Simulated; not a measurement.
# YSi2: the cost of one run

Computed with an electronic-structure code (DFT PBE, scalar-relativistic, plane waves, PAW, unless a step's input says otherwise).

## 1. Starting point

It takes space group P6/mmm (No. 191, hexagonal). The conventional cell has a = 4.099 Å, b = 4.099 Å, c = 3.964 Å, α = 90.00°, β = 90.00°, γ = 120.00°. Y (site symmetry 6/mmm) is surrounded by 12 Si at 3.09 Å. Si (site symmetry -6m2) has 3 Si at 2.37 Å and 6 Y at 3.09 Å in its first shell of neighbours.

Structure file:

```cif
data_structure
_symmetry_space_group_name_H-M 'P 1'
_symmetry_Int_Tables_number 1
_cell_length_a 4.0988
_cell_length_b 4.0988
_cell_length_c 3.9637
_cell_angle_alpha 90.000
_cell_angle_beta 90.000
_cell_angle_gamma 120.000
_cell_volume 57.67
loop_
_atom_site_label
_atom_site_type_symbol
_atom_site_fract_x
_atom_site_fract_y
_atom_site_fract_z
_atom_site_occupancy
Y1 Y 0.00000 0.00000 0.00000 1
Si1 Si 0.33333 0.66667 0.50000 1
Si2 Si 0.66667 0.33333 0.50000 1
```

The cell was relaxed beforehand at this level, from a distorted copy of a database structure. At a tolerance of 0.05 Å it has space group P6/mmm (No. 191); it has 19.22 Å³/atom, an uncorrected energy of -0.54 eV/atom over the elements.

## 2. Electronic structure at the relaxed geometry

input.yaml reads:

```yaml
crystal:
  lattice:
    - [4.0987631371, 0.0, 0.0]
    - [-2.0493815685, 3.5496330009, 0.0]
    - [0.0, 0.0, 3.9636867452]
  atoms:
    - { symbol: "Y", position: [0.0, 0.0, 0.0] }
    - { symbol: Si, position: [0.3333333333, 0.6666666667, 0.5] }
    - { symbol: Si, position: [0.6666666667, 0.3333333333, 0.5] }
basis:
  ecutwfc: 420
kpoints:
  mp_grid: { grid: [12, 12, 12] }
  band_path:
    path:
      - [[0.0, 0.0, 0.0], [0.5, 0.0, 0.0], [0.33333333, 0.33333333, 0.0], [0.0, 0.0, 0.0], [0.0, 0.0, 0.5], [0.5, 0.0, 0.5], [0.33333333, 0.33333333, 0.5], [0.0, 0.0, 0.5]]
      - [[0.5, 0.0, 0.5], [0.5, 0.0, 0.0]]
      - [[0.33333333, 0.33333333, 0.5], [0.33333333, 0.33333333, 0.0]]
    npoints: 14
hamiltonian:
  xc: pbe
scf:
  occupations: { method: gaussian, width: 0.1 }
  n_extra_bands: 7
output:
  forces: true
  stress: true
  eigenvalues: true
  populations: true
  dos: { projected: true, de: 0.02, nscf_kmesh: { grid: [15, 15, 15] } }
  bader: true
  write_density: true
  write_potential: true
  elf: true
  volumetric_format: npy
```

On the command line:

```sh
> dft run input.yaml --threads 1 --pin off --max-ram 2560MiB --backend cpu --events-out ev --progress --plain --runs-dir out
```

What time and memory should one allow on 1 thread of Arm Neoverse N1, shared host?

About 47 s, with a peak of 0.4 GiB.
